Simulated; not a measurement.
# HW4Cl23: the cost of one run

Method: DFT, PBE, plane-wave PAW, default files, scalar-relativistic, as far as a step names no other.

1 further run of the same task is left out (it didn't finish).

**1. The starting structure**

The structure is triclinic, space group P1 (No. 1). The conventional cell has a = 8.963 Å, b = 8.963 Å, c = 8.963 Å, α = 85.57°, β = 85.57°, γ = 85.57°. W (site symmetry 1) is surrounded by 6 Cl at 2.24 Å. Around W (site symmetry 1) lie 1 H at 2.24 Å and 5 Cl at 2.24 Å. H (site symmetry 1) is surrounded by 1 W at 2.24 Å. Cl (site symmetry 1) is surrounded by 1 W at 2.24 Å. Only part of the 28 independent sites is listed.

Coordinates:

```
W H Cl
1.0
    -6.08800   -3.51491    5.56000
     6.08800   -3.51491    5.56000
     0.00000    7.02982    5.56000
W H Cl
4 1 23
Direct
  0.00000 0.00000 0.00000
  0.50000 0.50000 0.00000
  0.50000 0.00000 0.50000
  0.00000 0.50000 0.50000
  0.43250 0.58000 0.22750
  0.93250 0.08000 0.22750
  0.93250 0.58000 0.72750
  0.43250 0.08000 0.72750
  0.22750 0.43250 0.58000
  0.72750 0.93250 0.58000
  0.72750 0.43250 0.08000
  0.22750 0.93250 0.08000
  0.58000 0.22750 0.43250
  0.08000 0.72750 0.43250
  0.08000 0.22750 0.93250
  0.58000 0.72750 0.93250
  0.56750 0.42000 0.77250
  0.06750 0.92000 0.77250
  0.06750 0.42000 0.27250
  0.56750 0.92000 0.27250
  0.77250 0.56750 0.42000
  0.27250 0.06750 0.42000
  0.27250 0.56750 0.92000
  0.77250 0.06750 0.92000
  0.42000 0.77250 0.56750
  0.92000 0.27250 0.56750
  0.92000 0.77250 0.06750
  0.42000 0.27250 0.06750
```

Atom 5 of the input is the impurity.

**2. Gradients at the starting positions**

File input.yaml:

```yaml
crystal:
  lattice:
    - [-6.088, -3.5149084388, 5.56]
    - [6.088, -3.5149084388, 5.56]
    - [0.0, 7.0298168776, 5.56]
  atoms:
    - { symbol: W, position: [0.0, 0.0, 0.0] }
    - { symbol: W, position: [0.5, 0.5, 0.0] }
    - { symbol: W, position: [0.5, 0.0, 0.5] }
    - { symbol: W, position: [0.0, 0.5, 0.5] }
    - { symbol: H, position: [0.4325, 0.58, 0.2275] }
    - { symbol: Cl, position: [0.9325, 0.08, 0.2275] }
    - { symbol: Cl, position: [0.9325, 0.58, 0.7275] }
    - { symbol: Cl, position: [0.4325, 0.08, 0.7275] }
    - { symbol: Cl, position: [0.2275, 0.4325, 0.58] }
    - { symbol: Cl, position: [0.7275, 0.9325, 0.58] }
    - { symbol: Cl, position: [0.7275, 0.4325, 0.08] }
    - { symbol: Cl, position: [0.2275, 0.9325, 0.08] }
    - { symbol: Cl, position: [0.58, 0.2275, 0.4325] }
    - { symbol: Cl, position: [0.08, 0.7275, 0.4325] }
    - { symbol: Cl, position: [0.08, 0.2275, 0.9325] }
    - { symbol: Cl, position: [0.58, 0.7275, 0.9325] }
    - { symbol: Cl, position: [0.5675, 0.42, 0.7725] }
    - { symbol: Cl, position: [0.0675, 0.92, 0.7725] }
    - { symbol: Cl, position: [0.0675, 0.42, 0.2725] }
    - { symbol: Cl, position: [0.5675, 0.92, 0.2725] }
    - { symbol: Cl, position: [0.7725, 0.5675, 0.42] }
    - { symbol: Cl, position: [0.2725, 0.0675, 0.42] }
    - { symbol: Cl, position: [0.2725, 0.5675, 0.92] }
    - { symbol: Cl, position: [0.7725, 0.0675, 0.92] }
    - { symbol: Cl, position: [0.42, 0.7725, 0.5675] }
    - { symbol: Cl, position: [0.92, 0.2725, 0.5675] }
    - { symbol: Cl, position: [0.92, 0.7725, 0.0675] }
    - { symbol: Cl, position: [0.42, 0.2725, 0.0675] }
kpoints:
  mp_grid: { grid: [2, 2, 2] }
scf:
  occupations: { method: fermi_dirac, width: 0.01 }
hamiltonian:
  xc: pbe
  pseudopotentials: { kind: paw }
output:
  forces: true
  stress: true
  populations: true
  efg:
    quadrupole_moments_barn: { H: 0.00285783, Cl: -0.08112 }
    contact_densities: true
  write_density: true
  write_potential: true
  elf: true
  volumetric_format: npy
```

The run is started by

```bash
dft run input.yaml --threads 1 --pin off --max-ram 3072MiB --backend cpu --events-out ev --progress --plain --runs-dir out
```

**Question.** How long does this run take on 1 thread of Arm Neoverse V1, shared host, and how much memory does it need?

About 92 s, with a peak of 1.2 GiB.
